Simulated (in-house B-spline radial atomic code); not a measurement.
**Ts⁵⁷⁺: ionisation energy by several methods**

Aim: the ionisation energy of Ts⁵⁷⁺ by several methods, each as the difference of two self-consistent energies (Ts⁵⁷⁺ and the next ion, [Kr] 4d10 4f13).

Program: in-house B-spline radial atomic code version 1. Level of theory: Dirac-Coulomb, several functionals; spherical all-electron atom at the radial basis limit. These are calculated values, not measurements, unless marked.

**1. What is computed**

| Item | Value |
| --- | --- |
| element | tennessine (Z = 117) |
| charge | +57 |
| electrons | 60 |
| configuration | [Kr] 4d10 4f14 |
| nucleus | Fermi, rms radius 6.129 fm |

Outer shells as boxes (Hund's rule):

[Kr] 4d10 4f14
```
[Kr] core
4d [↑↓][↑↓][↑↓][↑↓][↑↓]
4f [↑↓][↑↓][↑↓][↑↓][↑↓][↑↓][↑↓]
```

The configuration is taken from the isoelectronic series, and need not be the lowest at this charge.

**2. PW91, a GGA**

The run's settings:

```ini
Z = 117
electrons = 60.0
configuration = [Kr] 4d10 4f14
hamiltonian = dirac
method = pw91,pw91
spin_polarised = False
nucleus = fermi
rms_radius = 6.128898200322215
mass_number = 294
atomic_mass = 294.21084
speed_of_light = 137.035999084
```

Main fields of the result record, rounded:

```text
{
  "status": "converged",
  "scf [iteration, energy, orbital gradient]": [
    [1, -51164.9622791, 11.2],
    [2, -51387.2478044, 3.25],
    [3, -51411.0456722, 1.07],
    [4, -51413.8968229, 0.359],
    [5, -51414.2109263, 0.123],
    [6, -51414.2541812, 0.00258],
    [7, -51414.2541951, 1.66e-05],
    [8, -51414.2541951, 4.83e-07]
  ],
  "energy [hartree]": {"total": -51414.2541951, "kinetic": 78409.5648671, "nuclear": -140875.531017, "coulomb": 11718.5341656, "xc": -666.82221046},
  "breit [hartree]": {"gaunt": 103.7946, "retardation": -10.17444, "frequency_dependence": -3.02516},
  "qed [hartree]": {"uehling": -43.62999, "wichmann_kroll": 2.8077},
  "recoil [hartree]": 0.04324321,
  "orbitals [hartree, bohr; first row names the columns]": [
    ["name", "occ", "eps", "<r>", "<r^2>", "<1/r>", "r_max", "density_at_nucleus", "small_component", "breit_shift", "hyperfine_A/g_I (MHz)"],
    ["1s1/2", 2.0, -8041.6745, 0.0089891, 0.00011974, 209.55, 0.0046329, 16354000.0, 0.23076, 45.831, 1904700000.0],
    ["2s1/2", 2.0, -1745.752, 0.036778, 0.0016814, 57.252, 0.03163, 3736900.0, 0.057774, 7.0927, 396870000.0],
    ["2p1/2", 2.0, -1712.9621, 0.027984, 0.0010486, 58.911, 0.019758, 967200.0, 0.058958, 11.539, 173070000.0],
    ["2p3/2", 4.0, -1196.5738, 0.042331, 0.0021926, 30.345, 0.032774, "-", 0.04272, 5.6401, 3677400.0],
    ["3s1/2", 2.0, -538.73902, 0.0981, 0.011205, 19.794, 0.091815, 935390.0, 0.020456, 1.8213, 98002000.0],
    ["3p1/2", 2.0, -520.98132, 0.089976, 0.0096389, 20.087, 0.082756, 271530.0, 0.020684, 2.7385, 45204000.0],
    ["3p3/2", 4.0, -394.25201, 0.11531, 0.015526, 12.499, 0.10765, "-", 0.015882, 1.3897, 978010.0],
    ["3d3/2", 4.0, -364.78386, 0.097931, 0.011273, 12.392, 0.080932, "-", 0.015775, 1.2892, 523460.0],
    ["3d5/2", 6.0, -344.3622, 0.1046, 0.012733, 11.386, 0.086828, "-", 0.014836, 0.98239, 178700.0],
    ["4s1/2", 2.0, -217.81827, 0.20828, 0.049224, 8.4729, 0.20245, 284270.0, 0.0082988, 0.57946, 29734000.0],
    ["4p1/2", 2.0, -208.72897, 0.2027, 0.047067, 8.4794, 0.19593, 83433.0, 0.0082775, 0.83059, 13662000.0],
    ["4p3/2", 4.0, -170.6709, 0.24568, 0.068596, 5.9173, 0.2396, "-", 0.0064949, 0.40602, 303300.0],
    ["4d3/2", 4.0, -156.2021, 0.23524, 0.063654, 5.7644, 0.22488, "-", 0.00627, 0.35455, 156050.0],
    ["4d5/2", 6.0, -150.20637, 0.24581, 0.069263, 5.4069, 0.23547, "-", 0.0059311, 0.26783, 53339.0],
    ["4f5/2", 6.0, -131.63698, 0.22262, 0.056559, 5.2162, 0.18926, "-", 0.0055772, 0.20726, 30407.0],
    ["4f7/2", 8.0, -129.7767, 0.22745, 0.058874, 5.0836, 0.19366, "-", 0.005436, 0.16415, 15758.0]
  ],
  "sum_r [bohr^k]": {"-1": 1205.497, "1": 9.549379, "2": 2.187256},
  "density_at_nucleus [bohr^-3]": 45264670.0,
  "ionisation_energy [hartree]": 132.390903
}
```

Run time: 1 s. Hardware: 1 thread, shared host.

The run also solves the next ion with the same method; the record keeps the difference, ionisation_energy.

**3. BP86, a GGA**

Settings: those of step 2 with these lines changed.

```diff
@@ -4,3 +4,3 @@
 hamiltonian = dirac
-method = pw91,pw91
+method = b88,p86
 spin_polarised = False
```

Main fields:

```text
{
  "status": "converged",
  "iterations": 8,
  "energy [hartree]": {"total": -51415.3747781, "kinetic": 78412.2829373, "nuclear": -140878.536649, "coulomb": 11718.8409291, "xc": -667.961995703},
  "breit [hartree]": {"gaunt": 103.7975, "retardation": -10.17466, "frequency_dependence": -3.025415},
  "qed [hartree]": {"uehling": -43.63325, "wichmann_kroll": 2.807829},
  "recoil [hartree]": 0.04324421,
  "orbitals [hartree, bohr; first row names the columns]": [
    ["name", "occ", "eps", "<r>"],
    ["1s1/2", 2.0, -8041.8437, 0.008989],
    ["2s1/2", 2.0, -1745.7677, 0.036777],
    ["2p1/2", 2.0, -1712.9955, 0.027983],
    ["2p3/2", 4.0, -1196.5659, 0.04233],
    ["3s1/2", 2.0, -538.74436, 0.098097],
    ["3p1/2", 2.0, -520.98286, 0.089975],
    ["3p3/2", 4.0, -394.24811, 0.11531],
    ["3d3/2", 4.0, -364.77152, 0.097932],
    ["3d5/2", 6.0, -344.35057, 0.1046],
    ["4s1/2", 2.0, -217.82527, 0.20828],
    ["4p1/2", 2.0, -208.73146, 0.20271],
    ["4p3/2", 4.0, -170.67981, 0.24566],
    ["4d3/2", 4.0, -156.20411, 0.23522],
    ["4d5/2", 6.0, -150.20882, 0.24578],
    ["4f5/2", 6.0, -131.63459, 0.2226],
    ["4f7/2", 8.0, -129.77446, 0.22742]
  ],
  "sum_r [bohr^k]": {"-1": 1205.523, "1": 9.548724, "2": 2.186751},
  "ionisation_energy [hartree]": 132.388588
}
```

Wall time 1 s (1 thread, shared host).

**4. The ladder**

| method | rung | total energy (hartree) | ΔSCF (eV) | −ε highest (eV) |
| --- | --- | --- | --- | --- |
| PW91 | GGA | -51414.2542 | 3602.54 | 3531.40 (4f7/2) |
| BP86 | GGA | -51415.3748 | 3602.48 | 3531.34 (4f7/2) |

What this shows: For the ionisation energy the methods span 0.06 eV, from BP86 (3602.48 eV) to PW91 (3602.54 eV), which is 0.0017 % of the mean. No tabulated value is at hand. Relativistic terms that a run leaves out are large in so heavy an atom.

Members of this set that are not shown: 2 used exact exchange with fractional occupations of an open shell, which is unsound here.

What each method cost (CPU seconds, one thread, shared host; runs marked * also made radial tables):

| method | CPU time |
| --- | --- |
| BP86 | 1 s |
| PW91 | 1 s |
